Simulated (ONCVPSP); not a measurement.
# How the radius of the p waves shapes an ONCV potential for Rh

Aim: generate and test one potential in full, then change the radius of the p waves and see what happens to hardness, ghosts and transferability.

Program: ONCVPSP 4.0.1. Reference atom: LDA (Perdew-Zunger), scalar-relativistic, spherical and spin-unpolarised. All values are calculated.

1 further run of the same task is left out (it didn't finish).

### Step 1. The atom and the settings

Typed settings, in words:

```
element                 : rhodium (Rh, Z = 45)
type                    : optimised norm-conserving Vanderbilt (ONCV)
frozen core             : [Ar] 3d10
valence charge          : 17
reference configuration : 4s2 4p6 4d8 5p1
partial waves           : 4s: rc 1.50 bohr, ncon 4, nbas 8, qcut 10.3 1/bohr, 1 projector; 4p+5p: rc 2.10 bohr, ncon 4, nbas 7, qcut 7.1 1/bohr, 2 projectors; 4d: rc 1.95 bohr, ncon 4, nbas 9, qcut 7.8 1/bohr, 2 projectors, debl 2.4 Ha
local potential         : polynomial inside 1.05 bohr (lpopt 5, dvloc0 0 Ha)
core correction         : Teter function, fcfact 5.75, rcfact 1.2
```

An earlier all-electron run gives the scale for the radii.

All-electron outer shells of the reference configuration (LDA (Perdew-Zunger), scalar-relativistic, ld1.x):

```json
{"shell": "3d", "level (eV)": "-302.66", "outermost node (bohr)": "–", "outermost maximum (bohr)": "0.29"}
{"shell": "4s", "level (eV)": "-84.26", "outermost node (bohr)": "0.47", "outermost maximum (bohr)": "0.88"}
{"shell": "4p", "level (eV)": "-52.25", "outermost node (bohr)": "0.47", "outermost maximum (bohr)": "0.94"}
{"shell": "4d", "level (eV)": "-7.81", "outermost node (bohr)": "0.46", "outermost maximum (bohr)": "1.15"}
{"shell": "5s", "level (eV)": "-5.76", "outermost node (bohr)": "1.19", "outermost maximum (bohr)": "2.57"}
{"shell": "5p", "level (eV)": "-1.88", "outermost node (bohr)": "1.35", "outermost maximum (bohr)": "3.60"}
```

### Step 2. Generation of the first potential

Rh.dat reads:

```
# ATOM AND REFERENCE CONFIGURATION
# atsym  z   nc   nv     iexc    psfile
  Rh 45.00    6    4        3      upf
#
#   n    l    f
    1    0    2.00
    2    0    2.00
    2    1    6.00
    3    0    2.00
    3    1    6.00
    3    2   10.00
    4    0    2.00
    4    1    6.00
    4    2    8.00
    5    1    1.00
#
# PSEUDOPOTENTIAL AND OPTIMIZATION
# lmax
    2
#
#   l,   rc,      ep,       ncon, nbas, qcut
    0    1.50    0.00    4    8   10.30
    1    2.10    0.00    4    7    7.10
    2    1.95    0.00    4    9    7.80
#
# LOCAL POTENTIAL
# lloc, lpopt,  rc(5),   dvloc0
    4    5    1.05    0.00
#
# VANDERBILT-KLEINMAN-BYLANDER PROJECTORs
# l, nproj, debl
    0    1    3.20
    1    2    2.20
    2    2    2.40
#
# MODEL CORE CHARGE
# icmod, fcfact, rcfact
    3    5.75    1.20
#
# LOG DERIVATIVE ANALYSIS
# epsh1, epsh2, depsh
   -5.00    5.00    0.04
#
# OUTPUT GRID
# rlmax, drl
    6.00    0.01
#
# TEST CONFIGURATIONS
# ncnf
    4
# nvcnf
#   n    l    f
    5
    4    0    2.00
    4    1    6.00
    4    2    8.00
    5    1    0.00
    5    0    1.00
#
    4
    4    0    2.00
    4    1    6.00
    4    2    8.00
    5    1    0.00
#
    4
    4    0    2.00
    4    1    6.00
    4    2    7.00
    5    1    0.00
#
    5
    4    0    2.00
    4    1    5.00
    4    2    8.00
    5    1    0.00
    5    0    1.00
#
```

Started as:

```console
oncvpsp.x < Rh.dat > Rh.out
```

The output, Rh.out (without the consistency checks and plot data):

```text
ONCVPSP  (Optimized Norm-Conservinng Vanderbilt PSeudopotential)
scalar-relativistic version 4.0.1

#   n    l    f        energy (Ha)
    1    0    2.00    -8.4563052E+02
    2    0    2.00    -1.2267860E+02
    2    1    6.00    -1.1002755E+02
    3    0    2.00    -2.1953673E+01
    3    1    6.00    -1.7794626E+01
    3    2   10.00    -1.1122492E+01
    4    0    2.00    -3.0966104E+00
    4    1    6.00    -1.9202846E+00
    4    2    8.00    -2.8692845E-01
    5    1    1.00    -6.9005202E-02

Reference configufation results
  iterations    30
  all-electron total energy (Ha)   -4.77936270D+03

Begin loop to  construct optimized pseudo wave functions
and semi-local pseudopoentials for all angular momenta

Calculating optimized projector #   1

 for l=   0

    Fraction of norm inside rc  0.926281
    Optimizing pswf for qcut=  10.29 a_B^-1,  ecut=  52.93 Ha
    Residual kinetic energy error=  3.72D-08 Ha

    Energy error per electron        Cutoff
         Ha          eV             Ha
         0.01000     0.27211       24.73
         0.00100     0.02721       31.66
         0.00010     0.00272       37.40
         0.00001     0.00027       42.19

Calculating optimized projector #   1

 for l=   1

    Fraction of norm inside rc  0.981551
    Optimizing pswf for qcut=   7.10 a_B^-1,  ecut=  25.21 Ha
    Residual kinetic energy error=  1.15D-07 Ha

    Energy error per electron        Cutoff
         Ha          eV             Ha
         0.01000     0.27211       12.79
         0.00100     0.02721       16.23
         0.00010     0.00272       19.11
         0.00001     0.00027       21.51

Calculating optimized projector #   2

 for l=   1

    Fraction of norm inside rc  0.044676
    Optimizing pswf for qcut=   7.10 a_B^-1,  ecut=  25.21 Ha
    Residual kinetic energy error=  8.39D-09 Ha

    Energy error per electron        Cutoff
         Ha          eV             Ha
         0.01000     0.27211        8.01
         0.00100     0.02721       12.21
         0.00010     0.00272       15.80
         0.00001     0.00027       18.81

   Wellstate for l =  2  n =  6
     eigenvalue =   2.1131
     asymptotic potential =   2.6131
     half-point radius =  3.7187

Calculating optimized projector #   1

 for l=   2

    Fraction of norm inside rc  0.756942
    Optimizing pswf for qcut=   7.80 a_B^-1,  ecut=  30.42 Ha
    Residual kinetic energy error=  1.13D-06 Ha

    Energy error per electron        Cutoff
         Ha          eV             Ha
         0.01000     0.27211       17.39
         0.00100     0.02721       21.82
         0.00010     0.00272       25.12
         0.00001     0.00027       27.89

Calculating optimized projector #   2

 for l=   2

    Fraction of norm inside rc  0.145982
    Optimizing pswf for qcut=   7.80 a_B^-1,  ecut=  30.42 Ha
    Residual kinetic energy error=  7.38D-06 Ha

    Energy error per electron        Cutoff
         Ha          eV             Ha
         0.01000     0.27211       18.24
         0.00100     0.02721       23.06
         0.00010     0.00272       26.72
         0.00001     0.00027       30.50

Construct Vanderbilt / Kleinmman-Bylander projectors

B matrix Hermiticity error, ll=   1
   1   2    1.1267E-04

  Orthonormal projector coefficients  7.7794E+00  9.9131E-01

B matrix Hermiticity error, ll=   2
   1   2   -2.2038E-04

  Orthonormal projector coefficients  4.3804E+00 -1.3614E+00

Model core correction analysis
  based on d2Exc/dn_idn_j

d2excae - all-electron derivatives

   -3.111508D-02   -2.820051D-02   -1.732349D-02   -7.637382D-04
   -2.820063D-02   -2.663552D-02   -1.815166D-02   -9.093383D-04
   -1.732367D-02   -1.815176D-02   -1.787035D-02   -4.289079D-03
   -7.637511D-04   -9.093276D-04   -4.286895D-03   -2.872715D-02

d2excps - pseudofunction derivatives with no core correction

   -3.903176D-02   -3.462541D-02   -1.952123D-02   -1.004597D-03
   -3.462559D-02   -3.162181D-02   -1.983500D-02   -1.110678D-03
   -1.952117D-02   -1.983492D-02   -1.919879D-02   -4.331744D-03
   -1.004621D-03   -1.110670D-03   -4.329552D-03   -2.873556D-02

rms 2nd derivative error    3.422242E-03

rmatch, rhocmatch    0.6620   18.9900

Teter function model core charge with specified parameters

d2excps - pseudofunction derivatives with core correction

   -3.325311D-02   -2.981190D-02   -1.819926D-02   -8.207784D-04
   -2.981188D-02   -2.759494D-02   -1.874978D-02   -9.561371D-04
   -1.819904D-02   -1.874961D-02   -1.884509D-02   -4.292640D-03
   -8.207810D-04   -9.561159D-04   -4.290447D-03   -2.872951D-02

rms 2nd derivative error    9.318609E-04

Pseudoatom total energy -110.444882

Diagnostic tests using Vanderbilt-Kleinman-Bylander pseudopotentials
  1 or more projectors used as specified by nproj input data

   l    rcore       rmatch      e in        delta e   norm test  slope test

   0   1.5023441   1.5479585  -3.0966104  -0.0000001   0.9999998   0.9999936

   1   2.1001791   2.1639451  -1.9202846   0.0000021   1.0001540   1.0001449
   1   2.1001791   2.1639451  -0.0690052   0.0000012   1.0000223   1.0000168

   2   1.9547020   2.0140510  -0.2869284  -0.0000028   1.0000741   1.0000787
   2   1.9547020   2.0140510   2.1130716   0.0000373   1.0001561   1.0001561

 Testing for bound ghosts
   n   l    E NL Schr. Eq   E Basis Diag.   E Cutoff

   1   0       -3.096610       -3.096609     84.21

   2   1       -1.920283       -1.920280     51.07
   3   1       -0.069004       -0.016140     51.07

   3   2       -0.286931       -0.286068    116.08

 Testing for highly-localized positive-energy ghosts
       l    <radius>/rc     E Basis Diag.   E Cutoff

Test configuration 0

   n   l     f        eae           eps        diff
   1   0  2.0000 -845.63052356
   2   0  2.0000 -122.67860331
   2   1  6.0000 -110.02755376
   3   0  2.0000  -21.95367340
   3   1  6.0000  -17.79462590
   3   2 10.0000  -11.12249237
   4   0  2.0000   -3.09661037   -3.09661047   -9.84D-08
   4   1  6.0000   -1.92028463   -1.92028255    2.08D-06
   4   2  8.0000   -0.28692845   -0.28693127   -2.83D-06
   5   1  1.0000   -0.06900520   -0.06900405    1.15D-06

    Total energies and differences
      AE_ref= -4.77936270D+03  AE_tst= -4.77936270D+03  dif=  0.00D+00
      PS_ref= -1.10444882D+02  PS_tst= -1.10444882D+02  dif= -2.42D-13
      PSP excitation error=  2.42D-13

Test configuration 1

psatom: WARNING lschvkbb convergence error n,l,iter=   2   0   2
ea(ii),et,emin,emax -4.085475E-01 -4.494022E-01 -4.494022E-01 -4.494022E-01
run_config: WARNING for fully non-local PS atom, stg. 2
 WARNING no output for configuration 2

Test configuration 2

   n   l     f        eae           eps        diff
   1   0  2.0000 -845.85266152
   2   0  2.0000 -122.89860631
   2   1  6.0000 -110.24775740
   3   0  2.0000  -22.17414076
   3   1  6.0000  -18.01509903
   3   2 10.0000  -11.34279088
   4   0  2.0000   -3.31873236   -3.31901252   -2.80D-04
   4   1  6.0000   -2.14306419   -2.14324636   -1.82D-04
   4   2  8.0000   -0.50896514   -0.50900134   -3.62D-05

    Total energies and differences
      AE_ref= -4.77936270D+03  AE_tst= -4.77921373D+03  dif=  1.49D-01
      PS_ref= -1.10444882D+02  PS_tst= -1.10295883D+02  dif=  1.49D-01
      PSP excitation error= -2.84D-05

Test configuration 3

   n   l     f        eae           eps        diff
   1   0  2.0000 -846.34910173
   2   0  2.0000 -123.39922453
   2   1  6.0000 -110.74803443
   3   0  2.0000  -22.67233943
   3   1  6.0000  -18.51329099
   3   2 10.0000  -11.84148561
   4   0  2.0000   -3.80494524   -3.80448717    4.58D-04
   4   1  6.0000   -2.62323589   -2.62299216    2.44D-04
   4   2  7.0000   -0.95501038   -0.95473694    2.73D-04

    Total energies and differences
      AE_ref= -4.77936270D+03  AE_tst= -4.77848730D+03  dif=  8.75D-01
      PS_ref= -1.10444882D+02  PS_tst= -1.09569482D+02  dif=  8.75D-01
      PSP excitation error=  1.69D-06

Test configuration 4

psatom: WARNING lschvkbb convergence error n,l,iter=   2   0   2
ea(ii),et,emin,emax -7.438532E-01 -8.182385E-01 -8.182385E-01 -8.182385E-01
run_config: WARNING for fully non-local PS atom, stg. 2
 WARNING no output for configuration 5
```

Run time: 3.4 s. Hardware: 1 thread, shared host.

Partial waves on a coarse radial grid (AE all-electron, PS pseudo):

| r (bohr) | 4d AE | 4d PS |
| --- | --- | --- |
| 0.105 | -0.1946 | 0.0035 |
| 0.210 | -0.4071 | 0.0268 |
| 0.315 | -0.3434 | 0.0838 |
| 0.420 | -0.1136 | 0.1787 |
| 0.525 | 0.1561 | 0.3051 |
| 0.630 | 0.3974 | 0.4482 |
| 0.735 | 0.5843 | 0.5891 |
| 0.840 | 0.7137 | 0.7102 |
| 0.945 | 0.7927 | 0.7990 |
| 1.050 | 0.8321 | 0.8506 |
| 1.155 | 0.8421 | 0.8672 |
| 1.260 | 0.8317 | 0.8560 |
| 1.365 | 0.8074 | 0.8260 |
| 1.470 | 0.7745 | 0.7857 |
| 1.575 | 0.7364 | 0.7416 |
| 1.680 | 0.6956 | 0.6972 |
| 1.785 | 0.6539 | 0.6541 |
| 1.890 | 0.6125 | 0.6124 |
| 1.995 | 0.5720 | 0.5720 |
| 2.100 | 0.5331 | 0.5331 |
| 2.205 | 0.4960 | 0.4960 |
| 2.310 | 0.4609 | 0.4609 |
| 2.415 | 0.4278 | 0.4278 |
| 2.520 | 0.3968 | 0.3968 |
| 2.625 | 0.3678 | 0.3678 |
| 2.730 | 0.3407 | 0.3407 |

Densities times 4π (e/bohr³); a dash where the program caps the true core:

| r (bohr) | pseudo valence | true core | model core |
| --- | --- | --- | --- |
| 0.105 | 1.257 | – | 103.3 |
| 0.315 | 7.342 | – | 65.9 |
| 0.525 | 15.61 | 83.95 | 25.68 |
| 0.735 | 19.12 | 8.367 | 5.441 |
| 0.945 | 15.9 | 0.764 | 0.4514 |
| 1.155 | 10.09 | 0.07081 | 0.001645 |
| 1.365 | 5.473 | 0.006855 | 0.002014 |
| 1.575 | 2.826 | 0.0006958 | 6.848e-06 |
| 1.785 | 1.499 | 7.327e-05 | 9.058e-05 |
| 1.995 | 0.8376 | 7.989e-06 | 1.642e-07 |
| 2.205 | 0.4908 | 8.859e-07 | 8.773e-06 |
| 2.415 | 0.301 | 1e-07 | 0 |
| 2.625 | 0.1925 | 0 | 0 |

### Step 3. The configuration tests of the same run

2 tests gave no usable energy difference (4s2 4p6 4d8 5s1 5p0; 4s2 4p5 4d8 5s1 5p0).

The tests as a table, with energies relative to 4s2 4p6 4d8 5p1.

| valence configuration | charge | ΔE all-electron (eV) | error AE − PS (meV) |
| --- | --- | --- | --- |
| 4s2 4p6 4d8 5p0 | +1 | 4.054 | -0.8 |
| 4s2 4p6 4d7 5p0 | +2 | 23.821 | 0.0 |

### Step 4. Logarithmic derivatives

Taken from the files of the generation run. The phase is arctan(r·R′/R) of the radial function R, unwrapped, with energies in Ha. A pole is an energy at which the radial function vanishes at the test radius. The pseudo phase is shifted by a multiple of π to meet the all-electron one at the reference energy. Levels narrower than the energy grid can be missing from the poles. The last column is the largest difference on the grid between −0.5 and +0.5 Ha.

```tsv
channel	radius (bohr)	reference (Ha)	poles AE	poles PS	window around the reference with phases within 0.05 rad (Ha)	largest difference near zero (rad)
s	1.52	-3.10	-2.42	-2.43, 1.04	below -0.8	1.047
p	2.13	-0.07	-1.81, 3.29	-1.81, 3.27	the whole range	0.000
d	1.98	-0.29	0.26	0.26	the whole range	0.000
```

Phases (rad) along the scan:

| E (Ha) | s AE | s PS | d AE | d PS |
| --- | --- | --- | --- | --- |
| -4.96 | 1.068 | 1.064 | 1.375 | 1.375 |
| -4.48 | 0.874 | 0.865 | 1.362 | 1.362 |
| -4.00 | 0.307 | 0.289 | 1.346 | 1.346 |
| -3.52 | -0.850 | -0.855 | 1.326 | 1.326 |
| -3.04 | -1.352 | -1.352 | 1.299 | 1.299 |
| -2.56 | -1.536 | -1.538 | 1.262 | 1.262 |
| -2.08 | -1.637 | -1.643 | 1.205 | 1.205 |
| -1.60 | -1.708 | -1.722 | 1.101 | 1.101 |
| -1.12 | -1.771 | -1.800 | 0.843 | 0.843 |
| -0.64 | -1.835 | -1.902 | -0.231 | -0.231 |
| -0.16 | -1.910 | -2.105 | -1.311 | -1.311 |
| 0.32 | -2.010 | -3.057 | -1.595 | -1.595 |
| 0.80 | -2.157 | -4.528 | -1.754 | -1.754 |
| 1.28 | -2.403 | -4.831 | -1.930 | -1.930 |
| 1.76 | -2.832 | -5.013 | -2.272 | -2.271 |
| 2.24 | -3.422 | -5.232 | -3.190 | -3.190 |
| 2.72 | -3.891 | -5.612 | -4.062 | -4.061 |
| 3.20 | -4.161 | -6.294 | -4.367 | -4.366 |
| 3.68 | -4.317 | -6.946 | -4.502 | -4.500 |
| 4.16 | -4.416 | -7.287 | -4.578 | -4.577 |
| 4.64 | -4.484 | -7.462 | -4.630 | -4.628 |

### Step 5. Plane-wave cutoff and ghosts

Read off the output, the cutoffs (Ha) at which the residual kinetic energy of the hardest occupied pseudo-wave falls to 1 and 0.1 mHa per electron: 32 Ha and 37 Ha.

The program's own ghost test: no bound ghost flagged; no localised positive-energy state flagged.

Cutoff (Ha) at which the first wave of each channel reaches a given error (Ha per electron):

| error | s | p | d |
| --- | --- | --- | --- |
| 1.0e-02 | 24.7 | 12.8 | 17.4 |
| 3.2e-03 | 28.4 | 14.6 | 19.7 |
| 1.0e-03 | 31.7 | 16.2 | 21.8 |
| 3.2e-04 | 34.6 | 17.8 | 23.6 |
| 1.0e-04 | 37.4 | 19.1 | 25.1 |
| 3.2e-05 | 40.0 | 20.4 | 26.5 |
| 1.0e-05 | 42.2 | 21.5 | 27.9 |

[end of part 1 of 2]
